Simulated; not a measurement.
**(H3Sn)2CH2 (CH₈Sn₂): inputs that go wrong**

2 inputs were typed for (H3Sn)2CH2 (CH₈Sn₂). Each is run as it stands; the log then has to tell whether the result can be used.

Method: the settings change from run to run; program: unnamed code, Gaussian basis.

1 further run of the same task is left out (set aside as unsound or not needed).

### Step 1. The molecule

The structure was relaxed beforehand with PBE0-D4/def2-SVP. Sn takes a core potential in def2 sets; no spin-orbit term is included.

11 atoms, charge 0, spin multiplicity 1.

Atoms are counted from 1 here; the program's logs count them from 0.

Bond lengths: Sn1–H2 1.717 Å, Sn1–H3 1.716 Å, Sn1–H4 1.715 Å, Sn1–C5 2.155 Å, C5–Sn6 2.155 Å, C5–H10 1.101 Å, C5–H11 1.101 Å, Sn6–H7 1.716 Å, Sn6–H8 1.717 Å, Sn6–H9 1.715 Å. Angles: H2–Sn1–H3 109.2°, H2–Sn1–H4 109.4°, H2–Sn1–C5 110.3°, H3–Sn1–H4 109.2°, H3–Sn1–C5 109.5°, H4–Sn1–C5 109.2°, Sn1–C5–Sn6 114.6°, Sn1–C5–H10 108.4°, Sn1–C5–H11 108.8°, Sn6–C5–H10 108.7°, Sn6–C5–H11 108.4°, H10–C5–H11 107.6°, C5–Sn6–H7 109.5°, C5–Sn6–H8 110.3°, C5–Sn6–H9 109.2°, H7–Sn6–H8 109.2°, H7–Sn6–H9 109.1°, H8–Sn6–H9 109.4°.

Coordinates:

```xyz
11

Sn    1.27629    0.92722    0.93255
H     1.76293    2.57270    0.98752
H     0.61603    0.48353    2.45336
H     2.63949   -0.05929    0.60115
C    -0.20172    0.63438   -0.60764
Sn   -1.15914   -1.29587   -0.57881
H     0.02908   -2.52354   -0.41389
H    -2.03320   -1.54961   -2.03466
H    -2.23627   -1.37291    0.75381
H     0.28398    0.77386   -1.58603
H    -0.97746    1.40952   -0.50735
```

### Step 2. Input 1

Input file in.yaml:

```yaml
crystal:
  periodic: [false, false, false]
  atoms:
    - {symbol: Sn, position_ang: [1.276289, 0.927225, 0.932547]}
    - {symbol: H, position_ang: [1.762925, 2.572700, 0.987516]}
    - {symbol: H, position_ang: [0.616027, 0.483530, 2.453359]}
    - {symbol: H, position_ang: [2.639485, -0.059292, 0.601151]}
    - {symbol: C, position_ang: [-0.201715, 0.634382, -0.607643]}
    - {symbol: Sn, position_ang: [-1.159140, -1.295868, -0.578805]}
    - {symbol: H, position_ang: [0.029075, -2.523538, -0.413892]}
    - {symbol: H, position_ang: [-2.033203, -1.549612, -2.034659]}
    - {symbol: H, position_ang: [-2.236271, -1.372907, 0.753813]}
    - {symbol: D, position_ang: [0.283984, 0.773857, -1.586025]}
    - {symbol: H, position_ang: [-0.977464, 1.409523, -0.507351]}
basis:
  gaussian: {orbitals: def2-SVPD}
magnetization: {spin_polarized: true, initial_magnetization: 0}
hamiltonian: {xc: {name: wB97}}
scf: {omitted_lower_state_checks: [starts]}
```

Command:

```bash
$ dft run in.yaml --threads 4 --pin off --events-out ev --progress --plain --max-ram 3916MiB
```

Log:

```text
Error: YAML parse error: error: line 13 column 16: `D` is not an element symbol (H … Og, case-exact)
  --> <input>:13:16
   |
11 |     - {symbol: H, position_ang: [-2.033203, -1.549612, -2.034659]}
12 |     - {symbol: H, position_ang: [-2.236271, -1.372907, 0.753813]}
13 |     - {symbol: D, position_ang: [0.283984, 0.773857, -1.586025]}
   |                ^ `D` is not an element symbol (H … Og, case-exact)
14 |     - {symbol: H, position_ang: [-0.977464, 1.409523, -0.507351]}
15 | basis:
   |
```

Run time: 0.05 s. Hardware: 4 threads of Intel Xeon at 2.70GHz, shared host.

Diagnosis: Refused before any calculation. An element symbol is wrong. To mend it, correct the symbol.

### Step 3. Input 2

Input file in.yaml:

```yaml
crystal:
  periodic: [false, false, false]
  atoms:
    - {symbol: Sn, position_ang: [1.225237, 0.890136, 0.895245]}
    - {symbol: H, position_ang: [1.692408, 2.469792, 0.948015]}
    - {symbol: H, position_ang: [0.591386, 0.464189, 2.355225]}
    - {symbol: H, position_ang: [2.533905, -0.056920, 0.577105]}
    - {symbol: C, position_ang: [-0.193647, 0.609006, -0.583337]}
    - {symbol: Sn, position_ang: [-1.112774, -1.244033, -0.555653]}
    - {symbol: H, position_ang: [0.027912, -2.422597, -0.397337]}
    - {symbol: H, position_ang: [-1.951875, -1.487627, -1.953273]}
    - {symbol: H, position_ang: [-2.146820, -1.317991, 0.723661]}
    - {symbol: H, position_ang: [0.272624, 0.742903, -1.522584]}
    - {symbol: H, position_ang: [-0.938366, 1.353142, -0.487057]}
basis:
  gaussian: {orbitals: def2-SVP}
magnetization: {spin_polarized: true, initial_magnetization: 1}
hamiltonian: {xc: {name: HF}}
correlation: {method: ccsd_t}
scf: {omitted_lower_state_checks: [starts]}
```

Same command.

Log:

```text
Error: a molecule whose nuclei and cores have a total charge of 58 cannot have a net charge of 0 together with 1 unpaired electrons
```

Wall time 0.05 s (4 threads of Intel Xeon at 2.70GHz, shared host).

Diagnosis: Refused before any calculation. The number of unpaired electrons doesn't fit the electron count. Its coordinates are also moved off the relaxed structure. Fix: make charge and initial_magnetization agree: an even electron count takes an even number of unpaired electrons.

### Step 4. Summary

| input | level | ended | cause | time |
| --- | --- | --- | --- | --- |
| 1 | wB97/def2-SVPD | refused | an element symbol is wrong | 0.05 s |
| 2 | CCSD(T)/def2-SVP | refused | the number of unpaired electrons doesn't fit the electron count | 0.05 s |

**Reading.** 2 refused. A refusal costs next to no computing time.
